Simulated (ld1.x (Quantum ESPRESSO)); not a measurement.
**Rhenium: generating and testing a PAW potential**

Do these settings give a usable potential? It is generated, then checked for transferability, scattering, ghosts and hardness.

Method: ld1.x (Quantum ESPRESSO) 7.5, PBEsol, scalar-relativistic.

## 1. The atom and the settings

The settings as typed:

```
element                 : rhenium (Re, Z = 75)
type                    : PAW
frozen core             : [Kr] 4d10 4f14
valence charge          : 15
reference configuration : 5s2 5p6 5d5 6s1.75 6p0.25
partial waves           : 5s (bound): rcut 1.35, rcutus 1.40 bohr; 6s (bound): rcut 1.35, rcutus 1.40 bohr; 5p (bound): rcut 1.60, rcutus 1.90 bohr; 6p (bound): rcut 1.60, rcutus 1.90 bohr; 5d (bound): rcut 2.05, rcutus 2.55 bohr; 5d channel at 0.7 Ry: rcut 2.05, rcutus 2.55 bohr
local potential         : all-electron potential smoothed inside 1.45 bohr (lloc = -1)
core correction         : not asked for
augmentation charge     : BESSEL, radius 1.25 bohr
```

The nodes and maxima of the atom's own shells, from an earlier all-electron run, set the scale for the radii.

All-electron outer shells of the reference configuration (PBEsol, scalar-relativistic, ld1.x):

| shell | level (eV) | outermost node (bohr) | outermost maximum (bohr) |
| --- | --- | --- | --- |
| 4d | -255.62 | 0.21 | 0.44 |
| 5s | -85.74 | 0.52 | 0.93 |
| 5p | -47.48 | 0.56 | 1.06 |
| 4f | -42.79 | – | 0.41 |
| 6s | -6.29 | 1.24 | 2.54 |
| 5d | -5.81 | 0.62 | 1.41 |
| 6p | -1.52 | 1.48 | 3.56 |

## 2. The generation run

The input, Re.in:

```
 &input
   title='Re', zed=75., rel=1, dft='PBESOL', iswitch=3,
   config='[Xe] 4f14 5d5 6s1.75 6p0.25',
   nld=3, rlderiv=2.75, eminld=-8.0, emaxld=5.0, deld=0.04
 /
 &inputp
   pseudotype=3, lpaw=.true., tm=.true., lloc=-1, rcloc=1.45,
   nlcc=.false.,
   which_augfun='BESSEL', rmatch_augfun=1.25,
   file_pseudopw='Re.UPF', file_wfcaegen='ae.wfc', file_wfcncgen='nc.wfc', file_beta='beta', file_chi='chi', file_wfcusgen='us.wfc'
 /
6
5S  1  0   2.00   0.00  1.35  1.40  0.0
6S  2  0   1.75   0.00  1.35  1.40  0.0
5P  2  1   6.00   0.00  1.60  1.90  0.0
6P  3  1   0.25   0.00  1.60  1.90  0.0
5D  3  2   5.00   0.00  2.05  2.55  0.0
5D  3  2   0.00   0.70  2.05  2.55  0.0
 &test
   configts(1)='5s2 5p6 5d5 6s1.75 6p0.25'
 /
```

On the command line:

```console
$ ld1.x < Re.in > Re.out
```

What the program wrote to Re.out (without the banner and most projector matrices):

```text
     Program LD1 v.7.5
     --------------------------- All-electron run ----------------------------

     Re
     scalar relativistic calculation

     atomic number is 75.00
     dft =PBESOL   lsd =0 sic =0 latt =0  beta=0.20 tr2=1.0E-14
     Exchange-correlation= PBESOL
                           (   1   4  10   8   0   0   0)
     mesh =1275 r(mesh) = 100.23444 a.u. xmin = -7.00 dx = 0.01250
     1 Ry =  13.60569312 eV, c = 137.03599908

     n l     nl                  e(Ry)          e(Ha)          e(eV)
     1 0     1S 1( 2.00)     -5265.5790     -2632.7895    -71641.8525
     2 0     2S 1( 2.00)      -912.9954      -456.4977    -12421.9350
     2 1     2P 1( 6.00)      -796.7832      -398.3916    -10840.7878
     3 0     3S 1( 2.00)      -211.3843      -105.6921     -2876.0293
     3 1     3P 1( 6.00)      -177.1247       -88.5623     -2409.9042
     4 0     4S 1( 2.00)       -44.1147       -22.0574      -600.2113
     4 1     4P 1( 6.00)       -32.8778       -16.4389      -447.3258
     3 2     3D 1(10.00)      -138.2918       -69.1459     -1881.5552
     5 0     5S 1( 2.00)        -6.3018        -3.1509       -85.7404
     5 1     5P 1( 6.00)        -3.4899        -1.7449       -47.4820
     4 2     4D 1(10.00)       -18.7874        -9.3937      -255.6155
     4 3     4F 1(14.00)        -3.1451        -1.5726       -42.7918
     5 2     5D 1( 5.00)        -0.4269        -0.2134        -5.8080
     6 0     6S 1( 1.75)        -0.4622        -0.2311        -6.2887
     6 1     6P 1( 0.25)        -0.1118        -0.0559        -1.5212

     final scf error:  9.4E-15 reached in  34 iterations

     Etot =  -33374.682122 Ry,  -16687.341061 Ha, -454085.683023 eV

     Ekin =   36886.514218 Ry,   18443.257109 Ha,  501866.592823 eV
     Encl =  -82631.107308 Ry,  -41315.553654 Ha,-1124253.488446 eV
     Eh   =   13020.933424 Ry,    6510.466712 Ha,  177158.824341 eV
     Exc  =    -651.022455 Ry,    -325.511228 Ha,   -8857.611742 eV

     normalization and overlap integrals

     s(1S/1S) =  1.000000  <r> =   0.0180  <r2> =    0.0004  r(max) =   0.0112
     s(2S/2S) =  1.000000  <r> =   0.0762  <r2> =    0.0069  r(max) =   0.0644
     s(2P/2P) =  1.000000  <r> =   0.0684  <r2> =    0.0057  r(max) =   0.0527
     s(3S/3S) =  1.000000  <r> =   0.1975  <r2> =    0.0446  r(max) =   0.1818
     s(3P/3P) =  1.000000  <r> =   0.1979  <r2> =    0.0454  r(max) =   0.1795
     s(4S/4S) =  1.000000  <r> =   0.4406  <r2> =    0.2192  r(max) =   0.4148
     s(4P/4P) =  1.000000  <r> =   0.4687  <r2> =    0.2499  r(max) =   0.4306
     s(3D/3D) =  1.000000  <r> =   0.1793  <r2> =    0.0377  r(max) =   0.1470
     s(5S/5S) =  1.000000  <r> =   1.0353  <r2> =    1.2043  r(max) =   0.9347
     s(5P/5P) =  1.000000  <r> =   1.2078  <r2> =    1.6542  r(max) =   1.0592
     s(4D/4D) =  1.000000  <r> =   0.5001  <r2> =    0.2897  r(max) =   0.4415
     s(4F/4F) =  1.000000  <r> =   0.5806  <r2> =    0.4194  r(max) =   0.4148
     s(5D/5D) =  1.000000  <r> =   1.9202  <r2> =    4.4771  r(max) =   1.4120
     s(6S/6S) =  1.000000  <r> =   3.0399  <r2> =   10.5577  r(max) =   2.5409
     s(6P/6P) =  1.000000  <r> =   4.6608  <r2> =   25.7537  r(max) =   3.5609

     ------------------------ End of All-electron run ------------------------

     --------------------- Generating PAW atomic setup --------------------

      Generating local potential from pseudized AE potential:
      Matching radius rcloc =   1.4500

      Local pseudo, rcloc= 1.466 Estimated cut-off energy=    11.70 Ry

      Computing core charge for PAW:

       r > 0.82 : true rho core
       r < 0.82 : rho core = a sin(br)/r    a=  39.63  b=   3.22

      Integrated core pseudo-charge :  13.85
      Wfc-us  5S rcutus= 1.394  Estimated cut-off energy=    27.08 Ry
      Wfc-us  6S rcutus= 1.394  Estimated cut-off energy=    49.80 Ry
      Wfc-us  5P rcutus= 1.882  Estimated cut-off energy=    24.13 Ry
      Wfc-us  6P rcutus= 1.882  Estimated cut-off energy=    44.37 Ry
      Wfc-us  5D rcutus= 2.541  Estimated cut-off energy=    18.15 Ry
      Wfc-us  5D rcutus= 2.541  Estimated cut-off energy=    31.14 Ry

     Required augmentation: BESSEL   radius:    1.250000
     Suggested rho cutoff for augmentation:  62.36 Ry

     Estimated PAW energy = -785.002262 Ryd

     The PAW screened D coefficients
    16.83670     5.19089     0.00000     0.00000     0.00000     0.00000
     5.19089     1.63585     0.00000     0.00000     0.00000     0.00000
     0.00000     0.00000     1.55780     1.43635     0.00000     0.00000
     0.00000     0.00000     1.43635     0.58643     0.00000     0.00000
     0.00000     0.00000     0.00000     0.00000    -0.14040     0.27020
     0.00000     0.00000     0.00000     0.00000     0.27020     0.20485

     The PAW descreened D coefficients (US)
     3.13664     0.89004     0.00000     0.00000     0.00000     0.00000
     0.89004     0.26348     0.00000     0.00000     0.00000     0.00000
     0.00000     0.00000     3.59145    -0.76945     0.00000     0.00000
     0.00000     0.00000    -0.76945    -0.94627     0.00000     0.00000
     0.00000     0.00000     0.00000     0.00000     6.06067     1.50773
     0.00000     0.00000     0.00000     0.00000     1.50773    -2.07081

     ------------------- End of pseudopotential generation -------------------

     [... the all-electron block is printed once more ...]


     Computing logarithmic derivative in   2.75600
     Message from routine run_pseudo:
     Warning: convergence not achieved
     Computing logarithmic derivative in   2.75600
     Computing the partial wave expansion
     R is outside the sphere for l=    0 j= 0.00
     R is outside the sphere for l=    0 j= 0.00
     R is outside the sphere for l=    1 j= 0.00
     R is outside the sphere for l=    1 j= 0.00
     R is outside the sphere for l=    2 j= 0.00
     R is outside the sphere for l=    2 j= 0.00

     ---------------------- Testing the pseudopotential ----------------------

     Re
     scalar relativistic calculation

     atomic number is 75.00   valence charge is 15.00
     dft = SLA  PW   PSX  PSC   lsd =0 sic =0 latt =0  beta=0.20 tr2=1.0E-14
     mesh =1275 r(mesh) = 100.23444 xmin = -7.00 dx = 0.01250

     n l     nl             e AE (Ry)        e PS (Ry)    De AE-PS (Ry)
     1 0     5S   1( 2.00)       -6.30181       -6.30174       -0.00007
     2 1     5P   1( 6.00)       -3.48986       -3.48980       -0.00006
     3 2     5D   1( 5.00)       -0.42688       -0.42685       -0.00003
     2 0     6S   1( 1.75)       -0.46221       -0.46219       -0.00002
     3 1     6P   1( 0.25)       -0.11181       -0.11180       -0.00001

     eps = 8.3E-13  iter =201

     Etot =  -33374.682122 Ry,  -16687.341061 Ha, -454085.683023 eV
     Etotps =  -785.002195 Ry,    -392.501097 Ha,  -10680.498965 eV

     Ekin =     290.556951 Ry,     145.278476 Ha,    3953.228714 eV
     Encl =    -551.217524 Ry,    -275.608762 Ha,   -7499.696470 eV
     Ehrt =     126.681074 Ry,      63.340537 Ha,    1723.583815 eV
     Ecxc =    -651.022696 Ry,    -325.511348 Ha,   -8857.615024 eV

     ---------------------- End of pseudopotential test ----------------------
```

It took 6.8 s on 1 thread of Neoverse-V2, shared host. This counts the later configuration tests of the new file too.

All-electron and pseudo partial waves u(r) = r·R(r), from the program's wave files:

| r (bohr) | 6p AE | 6p PS |
| --- | --- | --- |
| 0.128 | -0.0781 | -0.0267 |
| 0.255 | 0.0440 | -0.0989 |
| 0.382 | 0.1198 | -0.1977 |
| 0.510 | 0.0361 | -0.2985 |
| 0.638 | -0.0829 | -0.3754 |
| 0.765 | -0.1671 | -0.4103 |
| 0.893 | -0.2026 | -0.3975 |
| 1.020 | -0.1960 | -0.3425 |
| 1.148 | -0.1595 | -0.2579 |
| 1.275 | -0.1053 | -0.1618 |
| 1.402 | -0.0420 | -0.0677 |
| 1.530 | 0.0247 | 0.0168 |
| 1.658 | 0.0902 | 0.0891 |
| 1.785 | 0.1517 | 0.1517 |
| 1.912 | 0.2083 | 0.2083 |
| 2.040 | 0.2597 | 0.2597 |
| 2.168 | 0.3053 | 0.3053 |
| 2.295 | 0.3449 | 0.3449 |
| 2.422 | 0.3791 | 0.3791 |
| 2.550 | 0.4083 | 0.4083 |
| 2.678 | 0.4328 | 0.4328 |
| 2.805 | 0.4527 | 0.4527 |
| 2.932 | 0.4686 | 0.4686 |
| 3.060 | 0.4810 | 0.4810 |
| 3.188 | 0.4901 | 0.4901 |
| 3.315 | 0.4962 | 0.4962 |

## 3. Configuration tests

The input, Re.test.in:

```
 &input
   title='Re', zed=75., rel=1, dft='PBESOL', iswitch=2,
   config='[Xe] 4f14 5d5 6s1.75 6p0.25'
 /
 &test
   file_pseudo='Re.UPF', nconf=8,
   configts(1)='5s2 5p6 5d5 6s1.75 6p0.25',
   configts(2)='5s2 5p6 5d5 6s2 6p0',
   configts(3)='5s2 5p6 5d5 6s1 6p0',
   configts(4)='5s2 5p6 5d5 6s0 6p0',
   configts(5)='5s1 5p6 5d5 6s2 6p0',
   configts(6)='5s2 5p6 5d6 6s0 6p0',
   configts(7)='5s2 5p6 5d4 6s2 6p0',
   configts(8)='5s2 5p6 5d5 6s1.5 6p0'
 /
```

On the command line:

```console
$ ld1.x < Re.test.in > Re.test.out
```

Re.test.out, the pseudopotential blocks, each with the warnings that came before it:

```text
     Warning: convergence not achieved
     ---------------------- Testing the pseudopotential ----------------------

     Re
     scalar relativistic calculation

     atomic number is 75.00   valence charge is 15.00
     dft =SLA  PW   PSX  PSC   lsd =0 sic =0 latt =0  beta=0.20 tr2=1.0E-14
     mesh =1275 r(mesh) = 100.23444 xmin = -7.00 dx = 0.01250

     n l     nl             e AE (Ry)        e PS (Ry)    De AE-PS (Ry)
     1 0     5S   1( 2.00)       -6.30181       -6.30174       -0.00007
     2 1     5P   1( 6.00)       -3.48986       -3.48980       -0.00006
     3 2     5D   1( 5.00)       -0.42688       -0.42685       -0.00003
     2 0     6S   1( 1.75)       -0.46221       -0.46219       -0.00002
     3 1     6P   1( 0.25)       -0.11181       -0.11180       -0.00001

     eps = 3.6E-13  iter =201

     Etot =  -33374.682122 Ry,  -16687.341061 Ha, -454085.683023 eV
     Etotps =  -785.002195 Ry,    -392.501097 Ha,  -10680.498965 eV

     Ekin =     290.556951 Ry,     145.278476 Ha,    3953.228713 eV
     Encl =    -551.217524 Ry,    -275.608762 Ha,   -7499.696469 eV
     Ehrt =     126.681074 Ry,      63.340537 Ha,    1723.583816 eV
     Ecxc =    -651.022696 Ry,    -325.511348 Ha,   -8857.615024 eV

     ---------------------- End of pseudopotential test ----------------------

     ---------------------- Testing the pseudopotential ----------------------

     Re
     [...]
     n l     nl             e AE (Ry)        e PS (Ry)    De AE-PS (Ry)
     1 0     5S   1( 2.00)       -6.26883       -6.26910        0.00027
     2 1     5P   1( 6.00)       -3.45674       -3.45692        0.00018
     3 2     5D   1( 5.00)       -0.39678       -0.39678        0.00000
     2 0     6S   1( 2.00)       -0.43955       -0.43953       -0.00002
     3 1     6P   1( 0.00)       -0.09452       -0.09451       -0.00001

     eps = 9.5E-15  iter =133

     Etot =  -33374.768986 Ry,  -16687.384493 Ha, -454086.864870 eV
     Etotps =  -785.089077 Ry,    -392.544538 Ha,  -10681.681053 eV
     dEtot_ae =      -0.086864 Ry
     dEtot_ps =      -0.086882 Ry,   Delta E=       0.000018 Ry

     [...]
     ---------------------- End of pseudopotential test ----------------------

     Warning: convergence not achieved
     ---------------------- Testing the pseudopotential ----------------------

     Re
     [...]
     n l     nl             e AE (Ry)        e PS (Ry)    De AE-PS (Ry)
     1 0     5S   1( 2.00)       -6.84135       -6.83936       -0.00199
     2 1     5P   1( 6.00)       -4.03112       -4.02966       -0.00146
     3 2     5D   1( 5.00)       -0.95461       -0.95437       -0.00024
     2 0     6S   1( 1.00)       -0.93554       -0.93546       -0.00008
     3 1     6P   1( 0.00)       -0.50957       -0.50954       -0.00003

     eps = 5.6E-12  iter =201

     Etot =  -33374.086003 Ry,  -16687.043002 Ha, -454077.572420 eV
     Etotps =  -784.405882 Ry,    -392.202941 Ha,  -10672.385708 eV
     dEtot_ae =       0.596118 Ry
     dEtot_ps =       0.596313 Ry,   Delta E=      -0.000195 Ry

     [...]
     ---------------------- End of pseudopotential test ----------------------

     ---------------------- Testing the pseudopotential ----------------------

     Re
     [...]
     n l     nl             e AE (Ry)        e PS (Ry)    De AE-PS (Ry)
     1 0     5S   1( 2.00)       -7.49055       -7.48626       -0.00428
     2 1     5P   1( 6.00)       -4.68051       -4.67729       -0.00322
     3 2     5D   1( 5.00)       -1.57624       -1.57564       -0.00060
     2 0     6S   1( 0.00)       -1.47335       -1.47311       -0.00025
     3 1     6P   1( 0.00)       -0.97572       -0.97560       -0.00012

     eps = 6.1E-15  iter = 82

     Etot =  -33372.884760 Ry,  -16686.442380 Ha, -454061.228673 eV
     Etotps =  -783.204428 Ry,    -391.602214 Ha,  -10656.039098 eV
     dEtot_ae =       1.797362 Ry
     dEtot_ps =       1.797767 Ry,   Delta E=      -0.000405 Ry

     [...]
     ---------------------- End of pseudopotential test ----------------------

     ---------------------- Testing the pseudopotential ----------------------

     Re
     [...]
     n l     nl             e AE (Ry)        e PS (Ry)    De AE-PS (Ry)
     1 0     5S   1( 1.00)       -7.26694       -7.27115        0.00421
     2 1     5P   1( 6.00)       -4.40278       -4.40417        0.00140
     3 2     5D   1( 5.00)       -1.18784       -1.19425        0.00641  !
     2 0     6S   1( 2.00)       -1.03105       -1.03041       -0.00065
     3 1     6P   1( 0.00)       -0.56236       -0.56160       -0.00076

     eps = 9.3E-15  iter = 42

     Etot =  -33368.020530 Ry,  -16684.010265 Ha, -453995.047450 eV
     Etotps =  -778.335730 Ry,    -389.167865 Ha,  -10589.797083 eV
     dEtot_ae =       6.661592 Ry
     dEtot_ps =       6.666465 Ry,   Delta E=      -0.004874 Ry

     [...]
     ---------------------- End of pseudopotential test ----------------------

     Warning: convergence not achieved
     ---------------------- Testing the pseudopotential ----------------------

     Re
     [...]
     n l     nl             e AE (Ry)        e PS (Ry)    De AE-PS (Ry)
     1 0     5S   1( 2.00)       -6.64919       -6.64486       -0.00433
     2 1     5P   1( 6.00)       -3.85144       -3.84893       -0.00251
     3 2     5D   1( 6.00)       -0.82544       -0.82562        0.00018
     2 0     6S   1( 0.00)       -0.86437       -0.86460        0.00023
     3 1     6P   1( 0.00)       -0.46475       -0.46489        0.00014

     eps = 1.5E-13  iter =201

     Etot =  -33374.075631 Ry,  -16687.037815 Ha, -454077.431293 eV
     Etotps =  -784.395038 Ry,    -392.197519 Ha,  -10672.238179 eV
     dEtot_ae =       0.606491 Ry
     dEtot_ps =       0.607157 Ry,   Delta E=      -0.000666 Ry

     [...]
     ---------------------- End of pseudopotential test ----------------------

     Warning: convergence not achieved
     ---------------------- Testing the pseudopotential ----------------------

     Re
     [...]
     n l     nl             e AE (Ry)        e PS (Ry)    De AE-PS (Ry)
     1 0     5S   1( 2.00)       -7.05108       -7.05348        0.00240
     2 1     5P   1( 6.00)       -4.22617       -4.22748        0.00131
     3 2     5D   1( 4.00)       -1.09542       -1.09556        0.00014
     2 0     6S   1( 2.00)       -1.00932       -1.00918       -0.00014
     3 1     6P   1( 0.00)       -0.55515       -0.55510       -0.00005

     eps = 2.0E-12  iter =201

     Etot =  -33374.033878 Ry,  -16687.016939 Ha, -454076.863221 eV
     Etotps =  -784.354034 Ry,    -392.177017 Ha,  -10671.680280 eV
     dEtot_ae =       0.648243 Ry
     dEtot_ps =       0.648161 Ry,   Delta E=       0.000082 Ry

     [...]
     ---------------------- End of pseudopotential test ----------------------

     Warning: convergence not achieved
     ---------------------- Testing the pseudopotential ----------------------

     Re
     [...]
     n l     nl             e AE (Ry)        e PS (Ry)    De AE-PS (Ry)
     1 0     5S   1( 2.00)       -6.54436       -6.54357       -0.00079
     2 1     5P   1( 6.00)       -3.73336       -3.73278       -0.00058
     3 2     5D   1( 5.00)       -0.66652       -0.66643       -0.00009
     2 0     6S   1( 1.50)       -0.68108       -0.68105       -0.00003
     3 1     6P   1( 0.00)       -0.29350       -0.29349       -0.00001

     eps = 7.3E-13  iter =201

     Etot =  -33374.489540 Ry,  -16687.244770 Ha, -454083.062825 eV
     Etotps =  -784.809534 Ry,    -392.404767 Ha,  -10677.877681 eV
     dEtot_ae =       0.192581 Ry
     dEtot_ps =       0.192661 Ry,   Delta E=      -0.000080 Ry

     [...]
     ---------------------- End of pseudopotential test ----------------------
```

The tests as a table, with energies relative to 5s2 5p6 5d5 6s1.75 6p0.25. A star marks tests that logged a warning.

| valence configuration | charge | ΔE all-electron (eV) | error AE − PS (meV) |
| --- | --- | --- | --- |
| 5s2 5p6 5d5 6s2 6p0 | 0 | -1.182 | +0.2 |
| 5s2 5p6 5d5 6s1 6p0 * | +1 | 8.111 | -2.7 |
| 5s2 5p6 5d5 6s0 6p0 | +2 | 24.454 | -5.5 |
| 5s1 5p6 5d5 6s2 6p0 | +1 | 90.636 | -66 |
| 5s2 5p6 5d6 6s0 6p0 * | +1 | 8.252 | -9.1 |
| 5s2 5p6 5d4 6s2 6p0 * | +1 | 8.820 | +1.1 |
| 5s2 5p6 5d5 6s1.5 6p0 * | +0.5 | 2.620 | -1.1 |

## 4. Does it scatter like the atom?

Taken from the files of the generation run. The phase is arctan(r·u′/u) with u = r·R, unwrapped, with energies in Ry. A pole is an energy at which the radial function vanishes at the test radius. The pseudo phase is shifted by a multiple of π to meet the all-electron one at the reference energy. Levels narrower than the energy grid can be missing from the poles. Left out: p, d, where the overlap operator is not positive , so their phases aren't trusted. The last column is the largest difference on the grid between −1 and +1 Ry.

| channel | radius (bohr) | reference (Ry) | poles AE | poles PS | window around the reference with phases within 0.05 rad (Ry) | largest difference near zero (rad) |
| --- | --- | --- | --- | --- | --- | --- |
| s | 2.76 | -0.46 | -6.30, 1.53 | -6.30, 1.53 | below 4.5 | 0.000 |

Phases (rad) along the scan:

| E (Ry) | s AE | s PS |
| --- | --- | --- |
| -8.00 | 1.432 | 1.432 |
| -7.52 | 1.427 | 1.427 |
| -7.04 | 1.420 | 1.420 |
| -6.56 | 1.407 | 1.407 |
| -6.08 | -1.721 | -1.721 |
| -5.60 | -1.737 | -1.737 |
| -5.12 | -1.748 | -1.748 |
| -4.64 | -1.760 | -1.760 |
| -4.16 | -1.775 | -1.775 |
| -3.68 | -1.793 | -1.793 |
| -3.20 | -1.817 | -1.817 |
| -2.72 | -1.850 | -1.850 |
| -2.24 | -1.899 | -1.899 |
| -1.76 | -1.982 | -1.982 |
| -1.28 | -2.150 | -2.150 |
| -0.80 | -2.628 | -2.628 |
| -0.32 | -3.784 | -3.784 |
| 0.16 | -4.365 | -4.365 |
| 0.64 | -4.561 | -4.562 |
| 1.12 | -4.658 | -4.659 |
| 1.60 | -4.720 | -4.721 |
| 2.08 | -4.768 | -4.769 |
| 2.56 | -4.812 | -4.814 |
| 3.04 | -4.859 | -4.862 |
| 3.52 | -4.917 | -4.923 |
| 4.00 | -5.003 | -5.018 |
| 4.48 | -5.161 | -5.208 |
| 4.96 | -5.562 | -5.765 |

## 5. Plane-wave convergence, by spherical Bessel functions

A separate test, outside the generator: the pseudo-atom's Hamiltonian at the reference potential is diagonalised in spherical Bessel functions j_l(qr) that vanish at 20 bohr, with q² up to the cutoff.

No cutoffs are read. The overlap operator is not positive in p, d (lowest eigenvalue -1.514), so the test is not defined there. The ghost test is not conclusive.

## 6. Summary of results

| quantity | value |
| --- | --- |
| cutoffs | not determined |
| bound ghosts | not determined |
| largest test error (AE − PS) | -66 meV, for 5s1 5p6 5d5 6s2 6p0 |
| largest phase difference near zero energy, channels read | 0.000 rad |
| lowest eigenvalue of the overlap (Bessel basis) | -1.514 (d) |

In words: The overlap operator is not positive definite in p, d, so a plane-wave run would break down once the basis is large enough. By total energies transferability is fair: the largest error is 66 meV on 90.6 eV, for 5s1 5p6 5d5 6s2 6p0. That test lies far up in energy; among those under 40 eV, nearer to bonding, the largest error is 9.1 meV. No cutoffs are read. Ghosts could not be judged. Near zero energy the phases of the channels with partial waves that could be evaluated agree within 0.001 rad. 
